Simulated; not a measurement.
# A bilayer of two ZrSeS sheets of the 1T type: two sheets slid over each other

A grid of calculations on a bilayer of two ZrSeS sheets of the 1T type (6 atoms in the cell), to see where the energy is lowest and how it rises around there.

Program: an electronic-structure code. Level of theory: DFT PBE+D3(BJ), scalar-relativistic, plane waves, PAW. These are calculated values, not measurements.

4 further runs of the same task are left out: 4 set aside as unsound or not needed.

### 1 The system as given

Symmetry: P3m1, No. 156, trigonal system. The conventional cell has a = 3.702 Å, b = 3.702 Å, c = 32.000 Å, α = 90.00°, β = 90.00°, γ = 120.00°. Zr (site symmetry 3m) is surrounded by 3 S at 2.56 Å and 3 Se at 2.70 Å. Around S (site symmetry 3m) lie 3 Zr at 2.56 Å. Se (site symmetry 3m) is surrounded by 3 Zr at 2.70 Å.

Coordinates:

```cif
data_structure
_symmetry_space_group_name_H-M 'P3m1'
_symmetry_Int_Tables_number 156
_cell_length_a 3.7015
_cell_length_b 3.7015
_cell_length_c 32.0000
_cell_angle_alpha 90.000
_cell_angle_beta 90.000
_cell_angle_gamma 120.000
_cell_volume 379.70
loop_
_atom_site_label
_atom_site_type_symbol
_atom_site_symmetry_multiplicity
_atom_site_Wyckoff_symbol
_atom_site_fract_x
_atom_site_fract_y
_atom_site_fract_z
_atom_site_occupancy
Zr1 Zr 1 a 0.00000 0.00000 0.50257 1
S1 S 1 b 0.33333 0.66667 0.54634 1
Se1 Se 1 c 0.66667 0.33333 0.45109 1
```

This sheet was relaxed beforehand with the same method; its gap on the mesh is 0.65 eV.

### 2 The lower layer alone in the bilayer's cell

A dipole layer in the vacuum cancels the field that periodic copies would set up if the slab's two faces differ.

Input file input.yaml:

```yaml
crystal:
  lattice:
    - [3.7015354477, 0.0, 0.0]
    - [-1.8507677239, 3.2056237307, 0.0]
    - [0.0, 0.0, 23.5961142149]
  atoms:
    - { symbol: Zr, position: [0.0, 0.0, 0.2605226166] }
    - { symbol: S, position: [0.3333333333, 0.6666666667, 0.3198855981] }
    - { symbol: Se, position: [0.6666666667, 0.3333333333, 0.1907093668] }
basis:
  ecutwfc: 420
kpoints:
  mp_grid: { grid: [9, 9, 1] }
hamiltonian:
  xc: pbe
  dispersion: d3bj
scf:
  occupations: { method: gaussian, width: 0.05 }
output:
  forces: true
  eigenvalues: true
  write_density: true
  write_potential: true
  elf: true
  volumetric_format: npy
efield:
  axis: 3
  dipole_correction: true
  ramp_width: 0.04
```

Started as:

```
$ dft run input.yaml --threads 1 --pin off --max-ram 3072MiB --backend cpu --events-out ev --progress --plain --runs-dir out
```

What it wrote:

```text
Warning: RAYON_NUM_THREADS=1 ignored (pool sized by the plan → 1); use --threads N
Engine: dft, x86_64-unknown-linux-gnu
Pseudopotentials: kind: paw
Pseudopotential: Zr, paw, valence charge 12, recommended cutoff 420 eV (normal), Zr.paw
Pseudopotential: S, paw, valence charge 6, recommended cutoff 420 eV (normal), S.paw
Pseudopotential: Se, paw, valence charge 16, recommended cutoff 420 eV (normal), Se.paw
Functional definition: PBE
  parameter kappa = 0.804
  parameter beta = 0.06672455060314922
  exchange = pbe_x(kappa = kappa, mu = beta*pi^2/3)
  correlation = pbe_c(beta = beta)
Crystal: 3 atoms, lattice volume = 279.985 Å³
Basis set: ecut = 420 eV, 5515 PW (Γ), exchange–correlation on 50×50×320 points (8 copies of the dense FFT grid, shifted against one another)
Bands: 21, of which v1, the nominal top of the filled ones, is band 17 counted from 1 (16 counted from 0)
Symmetry: 6 space group operations
Space group: P3m1 (ITA 156), of the structure as read, at distance tolerance 6.5e-5 Å
k-points: 12 of 81 (time reversal used)
Non-local potential: Zr, projectors of the file, l = 0: 3, l = 1: 2, l = 2: 2, l = 3: 2
Non-local potential: S, projectors of the file, l = 0: 2, l = 1: 2, l = 2: 2
Non-local potential: Se, projectors of the file, l = 0: 2, l = 1: 2, l = 2: 3, l = 3: 1
PAW form: soft (Blöchl's): semilocal exchange-correlation on the pseudo side does not see the compensation charge
PAW one-centre angular grid: Zr, 590 points (default); XC on 64 Gauss nodes
PAW one-centre angular grid: S, 110 points (default); XC on 64 Gauss nodes
PAW one-centre angular grid: Se, 590 points (default); XC on 64 Gauss nodes
Initial density: superposition of atomic densities (neutral atoms: chi_scale 0, normalization atom), corrected by the library's trained network
Initial wavefunctions: pseudopotential atomic-orbital guess
Functional: x = pbe(κ = 0.804, μ = 0.2195149727645171), c = pbe(β = 0.06672455060314922)
SCF iter   1: F=—  HF=-10560.129315 eV  |F-HF|=—  |Δ(HF+E_count)|=         —  Δρ=1.04e-3  dr2=1.78e-2  ethr=1.77e-3  p=-0.005 e·Å  D=-3.11e-3 V/Å  ΔV_dip=0.07 eV  dr2_dipole=3.07e-3  V_vac-E_F(+/−)=5.42/5.35 eV  ⟨swp⟩=6.8  Hψ=1263  notcnv=0
efield: sawtooth ramp at fractional position 0.7353 (placed from the atoms, in the widest stretch of the axis that holds none; the zero of the levels goes with the place), width 0.0400; the density the first Hamiltonian is built on has a dipole p = -0.005 e·Å; the dipole correction subtracts the counter field D = -3.11e-3 V/Å, which shifts the + side's vacuum level by +0.07 eV against the − side's; the planar-averaged density in the ramp window peaks in size at 5.5e-6 e/Å³
preconditioner: auto → none  [insulator: Δε(μ)=0.665 eV  Ē_g=7.589 eV  σ=0.050 eV  W_gap=1.00  n_scr=14 (ndim 8)  ℏωp=8.9 eV  f_vac=0.719  D(μ)=0.00/eV (n_scr^D=0)  ε∞_Penn≈2.4]
SCF iter   2: F=—  HF=-10560.155853 eV  |F-HF|=—  |Δ(HF+E_count)|=   2.65e-2  Δρ=2.81e-3  dr2=2.24e-1  ethr=5.24e-5  p=0.044 e·Å  D=2.84e-2 V/Å  ΔV_dip=-0.67 eV  dr2_dipole=5.06e-2  V_vac-E_F(+/−)=5.11/5.78 eV  ⟨swp⟩=3.1  Hψ=568  notcnv=0
SCF iter   3: F=—  HF=-10560.128481 eV  |F-HF|=—  |Δ(HF+E_count)|=   2.74e-2  Δρ=3.76e-4  dr2=8.69e-4  ethr=5.24e-5  p=0.001 e·Å  D=4.45e-4 V/Å  ΔV_dip=-0.01 eV  dr2_dipole=1.17e-4  V_vac-E_F(+/−)=5.44/5.45 eV  ⟨swp⟩=3.0  Hψ=409  notcnv=0
SCF iter   4: F=—  HF=-10560.128789 eV  |F-HF|=—  |Δ(HF+E_count)|=   3.08e-4  Δρ=1.97e-4  dr2=1.70e-4  ethr=2.56e-6  p=0.002 e·Å  D=1.56e-3 V/Å  ΔV_dip=-0.04 eV  dr2_dipole=3.18e-8  V_vac-E_F(+/−)=5.44/5.48 eV  ⟨swp⟩=2.2  Hψ=414  notcnv=0
SCF iter   5: F=—  HF=-10560.129072 eV  |F-HF|=—  |Δ(HF+E_count)|=   2.83e-4  Δρ=1.18e-4  dr2=1.45e-4  ethr=5.00e-7  p=0.002 e·Å  D=1.55e-3 V/Å  ΔV_dip=-0.04 eV  dr2_dipole=7.53e-7  V_vac-E_F(+/−)=5.43/5.47 eV  ⟨swp⟩=2.2  Hψ=332  notcnv=0
SCF iter   6: F=—  HF=-10560.129105 eV  |F-HF|=—  |Δ(HF+E_count)|=   3.33e-5  Δρ=3.08e-5  dr2=4.34e-6  ethr=4.26e-7  p=0.002 e·Å  D=1.34e-3 V/Å  ΔV_dip=-0.03 eV  dr2_dipole=5.63e-8  V_vac-E_F(+/−)=5.45/5.48 eV  ⟨swp⟩=2.0  Hψ=324  notcnv=0
SCF iter   7: F=—  HF=-10560.129161 eV  |F-HF|=—  |Δ(HF+E_count)|=   5.60e-5  Δρ=6.97e-6  dr2=1.73e-7  ethr=1.28e-8  p=0.002 e·Å  D=1.26e-3 V/Å  ΔV_dip=-0.03 eV  dr2_dipole=1.02e-9  V_vac-E_F(+/−)=5.45/5.48 eV  ⟨swp⟩=2.8  Hψ=420  notcnv=0
SCF iter   8: F=-10560.129161 eV  HF=-10560.129161 eV  |F-HF|=1.18e-8  |Δ(HF+E_count)|=   1.19e-7  Δρ=1.80e-6  dr2=5.99e-9  ethr=2.94e-10  p=0.002 e·Å  D=1.25e-3 V/Å  ΔV_dip=-0.03 eV  dr2_dipole=4.58e-11  V_vac-E_F(+/−)=5.45/5.48 eV  ⟨swp⟩=12.4  Hψ=2052  notcnv=0
SCF 1 converged in 8 iterations: F = -10560.129161 eV  dr2 = 5.99e-9
WARN: The output density's exchange-correlation potential varies sharply where the density is thin. Do not read a vacuum level from v_tot or v_xc, or from such a field of the output density. On a cell that repeats whose density bears no net charge and no dipole along the vacuum's axis use v_es (v_loc + v_h of the components); under efield.dipole_correction with no amplitude use v_es + v_field, which holds any external_charges[].barrier, or the levels of the report's work_function block, which leave it out; under a non-zero efield.amplitude the vacuum is tilted and has no level; on a cell that repeats and bears such a dipole with no correction it is tilted too, and efield.dipole_correction with no amplitude gives each side of its ramp a level where efield: is served; in a cell that repeats whose density bears a net charge (total_charge, or a fill off its count) it is curved and has none; of a slab under crystal.periodic whose density bears no net charge use v_es, which has a level on each side, short of where the two are joined; of another it falls or rises all the way out and has none; of a slab beside external_charges read slab_vacuum_level instead, which it has where they leave it neutral. The grid or the basis barely resolves most such structure, and the values can differ between equally converged runs; as a rule a tighter scf.convergence.dr2_threshold does not remove it. Where the density itself ripples (under the LDA too) a higher basis.ecutwfc lessens it. The files hold the spikes' plane waves up to the density's cutoff. Files: v_tot_of_output_density and the like, and their columns of v_z.tsv (output.write_potential); v_xc_of_output_density and the like, and their columns of v_comp_z.tsv (output.write_potential_components). Measured: with its Gaussian average of σ = 0.25 Å subtracted twice, the exchange-correlation potential is over 0.1 eV at 5 of the grid points where the equally averaged density (valence and model cores) is under 1e-3 e/Å³, and 0.243 eV at the most among them, at an averaged density of 1.3e-9 e/Å³. See output.write_potential in the manual, Limitations
SCF converged after 8 iterations
Free energy (F): -10560.129161 eV
Harris-Foulkes:  -10560.129161 eV  (|F-HF|=1.18e-8)
Internal energy: -10560.129161 eV  (E = F + TS)
E sigma→0 (E₀):  -10560.129161 eV
Fermi energy:    -1.880415 eV
Dipole field:    D = 0.001254 V/Å  (p = 0.001941 e·Å, saw-weighted, corrected)
Work function:   Φ+ = 5.4488 eV   Φ− = 5.4784 eV
Levels:          The Fermi level and band energies are counted from a zero that moves with the ramp; work functions are not
--- Per-component energies (eV) ---
  E_band       = -881.381059
  E_kinetic    = 558.476819
  E_local      = -26327.179383  (includes V_loc(G=0)·N_el)
  E_nonlocal   = -489.726158
  E_hartree    = 12809.750739
  E_xc         = -363.958237
  E_vxc        = -377.674890  (∫ρ·V_xc dr)
  E_paw        = -5464.574322  (= ΣΔE_a)
  E_vpaw       = 135.204210  (= ΣTr[D̂ρ^β])
  E_aug_tail   = -0.000567  (compensation charges beyond the density's cutoff)
  E_efield     = 0.000001  (sawtooth field / dipole correction)
  E_vefield    = 0.017265  (∫n·V_field dr)
  E_ewald      = 8717.860410
  E_disp       = -0.778462  (pairwise vdW)
  E_smearing   = -0.000000  (= −TS)
  E_closure    = -0.000000  (closes the sum)
  Σ components = -10560.129161   (vs F -10560.129161, Δ=0.00e0)
--- Forces (eV/Å), atoms counted from 1 ---
  atom   1  Zr    -0.00000000     0.00000000     0.00139652
  atom   2  S     -0.00000000     0.00000000    -0.00103503
  atom   3  Se     0.00000000    -0.00000000    -0.00037889
  max |Σ_I F_I| component: 1.74e-5 eV/Å
--- Band table (eV; the first three rows and the last of 12) ---
  k-point 0: bands = ["-51.4889", "-48.8038", "-48.8038", "-48.7960", "-48.7960", "-48.7910", "-29.5458", "-29.4140", "-29.4140", "-15.1092", "-14.1002", "-6.3420", "-5.0654", "-5.0654", "-3.4342", "-2.2018", "-2.2018", "-0.9612", "-0.9612", "-0.2165", "2.5144"]
  k-point 1: bands = ["-51.4870", "-48.8038", "-48.8037", "-48.7960", "-48.7960", "-48.7910", "-29.5394", "-29.4423", "-29.4201", "-14.9912", "-14.1031", "-6.1878", "-5.3418", "-5.0059", "-3.2580", "-2.9833", "-2.5744", "-0.8946", "-0.5255", "0.0143", "1.9334"]
  k-point 2: bands = ["-51.4824", "-48.8035", "-48.8035", "-48.7960", "-48.7960", "-48.7908", "-29.5254", "-29.5109", "-29.4354", "-14.6855", "-14.1028", "-5.8887", "-5.6298", "-4.8965", "-4.4261", "-3.0363", "-2.9879", "-1.1270", "0.0794", "0.3770", "1.7237"]
  k-point 11: bands = ["-51.4711", "-48.8034", "-48.8025", "-48.7961", "-48.7956", "-48.7905", "-29.5812", "-29.5712", "-29.4842", "-14.0730", "-13.8702", "-5.9516", "-5.6882", "-5.5936", "-4.4757", "-4.2550", "-4.1875", "-0.1864", "0.2811", "0.5333", "2.4196"]
```

It took 6.2 s on 1 thread of Intel Xeon Platinum 8488C (Sapphire Rapids), shared host; peak memory 0.46 GiB.

This gives gap on the mesh 0.65 eV (a mesh can miss band crossings, so it may be none).

Plane-averaged electrostatic potential energy of an electron across the slab, counted from the valence-band top:

(z (Å), V (eV)): (0.00, 5.80), (0.29, 5.80), (0.59, 5.80), (0.88, 5.80), (1.18, 5.80), (1.47, 5.79), (1.77, 5.79), (2.06, 5.77), (2.36, 5.73), (2.65, 5.64), (2.95, 5.40), (3.24, 4.82), (3.54, 3.30), (3.83, 0.28), (4.13, -1.46), (4.42, -2.26), (4.72, -2.99), (5.01, -3.87), (5.31, -4.64), (5.60, -7.65), (5.90, -11.89), (6.19, -13.33), (6.49, -11.05), (6.78, -7.52), (7.08, -6.45), (7.37, -5.88), (7.67, -4.68), (7.96, -2.43), (8.26, 1.52), (8.55, 4.14), (8.85, 5.13), (9.14, 5.52), (9.44, 5.67), (9.73, 5.73), (10.03, 5.75), (10.32, 5.76), (10.62, 5.77), (10.91, 5.77), (11.21, 5.77), (11.50, 5.77), (11.80, 5.77), (12.09, 5.77), (12.39, 5.77), (12.68, 5.77), (12.98, 5.77), (13.27, 5.77)

Density in a lattice plane of the grid's cell (edges 3.70 and 23.60 Å, at 0.000 of the third edge), which holds Zr.

Ten even steps from ' ' (0.00 e/Å³) to '@' (3.62 e/Å³):
```
            
            
            
            
            
            
            
            
            
            
            
            
            
::          
@@**      **
      ..    
            
            
            
            
```
Columns run along the first of these edges and rows up along the second, over one cell in 6 and 20 even steps from the bottom left corner. Atoms in the plane (fractional): Zr at (0.00, 0.26).

ELF in the same plane.

Ten even steps from '0' (0.00) to '9' (0.79):
```
000000
000000
000000
000000
000000
000000
000000
000000
000000
000000
000000
000100
017971
526962
491319
028982
016861
000100
000000
000000
```
Columns run along the first of these edges and rows up along the second, over one cell in 6 and 20 even steps from the bottom left corner. Atoms in the plane (fractional): Zr at (0.00, 0.26).

Both are smooth fields of the valence electrons: close to the nuclei they are not physical.

The highest ELF values outside the cores: 0.91 beside S, off the lines to its neighbours, 0.9 Å from S; 0.87 beside Se, off the lines to its neighbours, 0.9 Å from Se.

### 3 Setting up the map

Atoms count from 1 in the order of the input.

The upper layer of a bilayer is slid over the lower one; relaxed at each slide: the heights of all atoms; the origin of the map has Se6 above S2.

- slide of the upper layer along the first cell vector, from Se6 above S2: 6 values from 0.000 to 0.833, periodic
- slide of the upper layer along the second cell vector, from Se6 above S2: 6 values from 0.000 to 0.833, periodic

Relaxed at each point: the heights of all atoms. Points are written as (first, second).

The two vectors of the plane (Å): (3.701, 0.000, 0.000); (-1.851, 3.206, 0.000).

Below, 8 of the grid's runs; all are launched alike.

### 4 Point (0/6, 0/6) of the map's two axes

input.yaml, as its differences from that of step 2:

```diff
@@ -9,2 +9,5 @@
     - { symbol: Se, position: [0.6666666667, 0.3333333333, 0.1907093668] }
+    - { symbol: Zr, position: [-0.3333333333, 0.3333333333, 0.536947669] }
+    - { symbol: S, position: [0.0, 1.0, 0.5963106504] }
+    - { symbol: Se, position: [0.3333333333, 0.6666666667, 0.4671344191] }
 basis:
@@ -21,6 +24,7 @@
   eigenvalues: true
-  write_density: true
-  write_potential: true
-  elf: true
-  volumetric_format: npy
+relax:
+  adjacent_minimum: "off"
+  f_tol: 0.003
+  max_steps: 20
+  constraints: [{ site: 2 }, { sites: [0, 1, 3, 4, 5], fix: xy }]
 efield:
```

Started as:

```
$ dft run input.yaml --threads 1 --pin off --max-ram 3072MiB --backend cpu --events-out ev --progress --plain --runs-dir out
```

What it wrote (excerpt; [...] marks lines left out):

```text
Warning: RAYON_NUM_THREADS=1 ignored (pool sized by the plan → 1); use --threads N
[...]
[... 5 set-up lines as earlier in the session ...]
[...]
Crystal: 6 atoms, lattice volume = 279.985 Å³
[...]
  atoms:
    - { symbol: Zr, position: [0.0, 0.0, 0.26051722957602336] }
    - { symbol: S, position: [0.3333333333333333, 0.6666666666666667, 0.31970604125170715] }
    - { symbol: Se, position: [0.6666666666666667, 0.33333333333333337, 0.19070936680000003] }
    - { symbol: Zr, position: [-0.33333333333333326, 0.3333333333333333, 0.5343318517734854] }
    - { symbol: S, position: [1.1102230246251565e-16, 1.0000000000000002, 0.5937488810870669] }
    - { symbol: Se, position: [0.3333333333333333, 0.6666666666666667, 0.4647587885448138] }
```

Wall time 40 s (1 thread of Intel Xeon Platinum 8488C (Sapphire Rapids), shared host); peak memory 0.53 GiB.

Relaxation path:

| step | energy from step 1 (eV/cell) | largest force component (eV/Å) |
| --- | --- | --- |
| 1 | 0.0000 | 0.0506 |
| 2 | -0.0006 | 0.0474 |
| 3 | -0.0007 | 0.0171 |
| 4 | -0.0008 | 0.0020 |
| 5 | -0.0008 | 0.0020 |

Step 1 is the start.

Atoms 3 (counted from 1; the input counts from 0) are held at their places.

From the log: gap on the mesh 0.53 eV (a mesh can miss band crossings, so it may be none); dipole along +c 0.007 e·Å per cell.

### 5 The run at (0/6, 2/6) of the map's two axes

Input file input.yaml:

```yaml
crystal:
  lattice:
    - [3.7015354477, 0.0, 0.0]
    - [-1.8507677239, 3.2056237307, 0.0]
    - [0.0, 0.0, 23.5961142149]
  atoms:
    - { symbol: Zr, position: [0.0, 0.0, 0.2605172296] }
    - { symbol: S, position: [0.3333333333, 0.6666666667, 0.3197060413] }
    - { symbol: Se, position: [0.6666666667, 0.3333333333, 0.1907093668] }
    - { symbol: Zr, position: [-0.3333333333, 0.6666666667, 0.5343318518] }
    - { symbol: S, position: [0.0, 1.3333333333, 0.5937488811] }
    - { symbol: Se, position: [0.3333333333, 1.0, 0.4647587885] }
basis:
  ecutwfc: 420
kpoints:
  mp_grid: { grid: [9, 9, 1] }
hamiltonian:
  xc: pbe
  dispersion: d3bj
scf:
  occupations: { method: gaussian, width: 0.05 }
output:
  forces: true
  eigenvalues: true
relax:
  adjacent_minimum: "off"
  f_tol: 0.003
  max_steps: 20
  constraints: [{ site: 2 }, { sites: [0, 1, 3, 4, 5], fix: xy }]
efield:
  axis: 3
  dipole_correction: true
  ramp_width: 0.04
```

Started as:

```
$ dft run input.yaml --threads 1 --pin off --max-ram 3072MiB --backend cpu --events-out ev --progress --plain --runs-dir out
```

What it wrote (excerpt; [...] marks lines left out):

```text
[...]
relax step   6: F+E_penalty+E_count = -21120.50441477 eV  Δ(F+E_penalty+E_count) = -5.937e-6 eV  max|allowed force component| = 2.401e-4 eV/Å  Δτ_max = 0.0046 Å  (7 SCF iters, accepted)
SCF converged after 7 iterations
Free energy (F): -21120.504415 eV
[...]
E sigma→0 (E₀):  -21120.504415 eV
Fermi energy:    1.662044 eV
Dipole field:    D = 0.003685 V/Å  (p = 0.005701 e·Å, saw-weighted, corrected)
[...]
  atoms:
    - { symbol: Zr, position: [0.0, 0.0, 0.2604975285599889] }
    - { symbol: S, position: [0.3333333332999999, 0.6666666667, 0.3196932098667565] }
    - { symbol: Se, position: [0.6666666667, 0.3333333333, 0.1907093668] }
    - { symbol: Zr, position: [-0.3333333333, 0.6666666667, 0.5231107151936486] }
    - { symbol: S, position: [-2.220446049250313e-16, 1.3333333332999997, 0.5825123619376295] }
    - { symbol: Se, position: [0.3333333332999999, 1.0, 0.45352468689828185] }
```

Run time: 3.3 min. Hardware: 1 thread of Intel Xeon Platinum 8488C (Sapphire Rapids), shared host; peak memory 0.73 GiB.

The relaxation lowered the energy by 0.013 eV over 6 steps; the largest move was 0.27 Å.

From the log: gap on the mesh 0.50 eV (a mesh can miss band crossings, so it may be none); dipole along +c 0.006 e·Å per cell.

### 6 Point (2/6, 4/6) of the map's two axes

Input file input.yaml:

```yaml
crystal:
  lattice:
    - [3.7015354477, 0.0, 0.0]
    - [-1.8507677239, 3.2056237307, 0.0]
    - [0.0, 0.0, 23.5961142149]
  atoms:
    - { symbol: Zr, position: [0.0, 0.0, 0.2604975286] }
    - { symbol: S, position: [0.3333333333, 0.6666666667, 0.3196932099] }
    - { symbol: Se, position: [0.6666666667, 0.3333333333, 0.1907093668] }
    - { symbol: Zr, position: [0.0, 1.0, 0.5231107152] }
    - { symbol: S, position: [0.3333333333, 1.6666666667, 0.5825123619] }
    - { symbol: Se, position: [0.6666666667, 1.3333333333, 0.4535246869] }
basis:
  ecutwfc: 420
kpoints:
  mp_grid: { grid: [9, 9, 1] }
hamiltonian:
  xc: pbe
  dispersion: d3bj
scf:
  occupations: { method: gaussian, width: 0.05 }
output:
  forces: true
  eigenvalues: true
relax:
  adjacent_minimum: "off"
  f_tol: 0.003
  max_steps: 20
  constraints: [{ site: 2 }, { sites: [0, 1, 3, 4, 5], fix: xy }]
efield:
  axis: 3
  dipole_correction: true
  ramp_width: 0.04
```

Started as:

```
$ dft run input.yaml --threads 1 --pin off --max-ram 3072MiB --backend cpu --events-out ev --progress --plain --runs-dir out
```

What it wrote (excerpt; [...] marks lines left out):

```text
Warning: RAYON_NUM_THREADS=1 ignored (pool sized by the plan → 1); use --threads N
[...]
[... 5 set-up lines as earlier in the session ...]
[...]
Crystal: 6 atoms, lattice volume = 279.985 Å³
[...]
  atoms:
    - { symbol: Zr, position: [0.0, 0.0, 0.2604709886333713] }
    - { symbol: S, position: [0.33333333333333337, 0.6666666666666669, 0.3197545053997762] }
    - { symbol: Se, position: [0.6666666666666665, 0.33333333333333337, 0.19070936680000003] }
    - { symbol: Zr, position: [1.1102230246251565e-16, 1.0000000000000002, 0.5105243511422315] }
    - { symbol: S, position: [0.3333333333333335, 1.666666666666667, 0.5699156243747616] }
    - { symbol: Se, position: [0.6666666666666666, 1.3333333333333335, 0.44092751208051256] }
```

Wall time 59 s (1 thread of Intel Xeon Platinum 8488C (Sapphire Rapids), shared host); peak memory 0.53 GiB.

Step by step:

| step | energy from step 1 (eV/cell) | largest force component (eV/Å) |
| --- | --- | --- |
| 1 | 0.0000 | 0.1003 |
| 2 | -0.0102 | 0.1556 |
| 3 | -0.0186 | 0.0463 |
| 4 | -0.0193 | 0.0075 |
| 5 | -0.0193 | 0.0046 |
| 6 | -0.0194 | 0.0004 |

Step 1 is the start.

Read from this run: gap on the mesh 0.58 eV (a mesh can miss band crossings, so it may be none).

(Continued in part 2 of 2.)
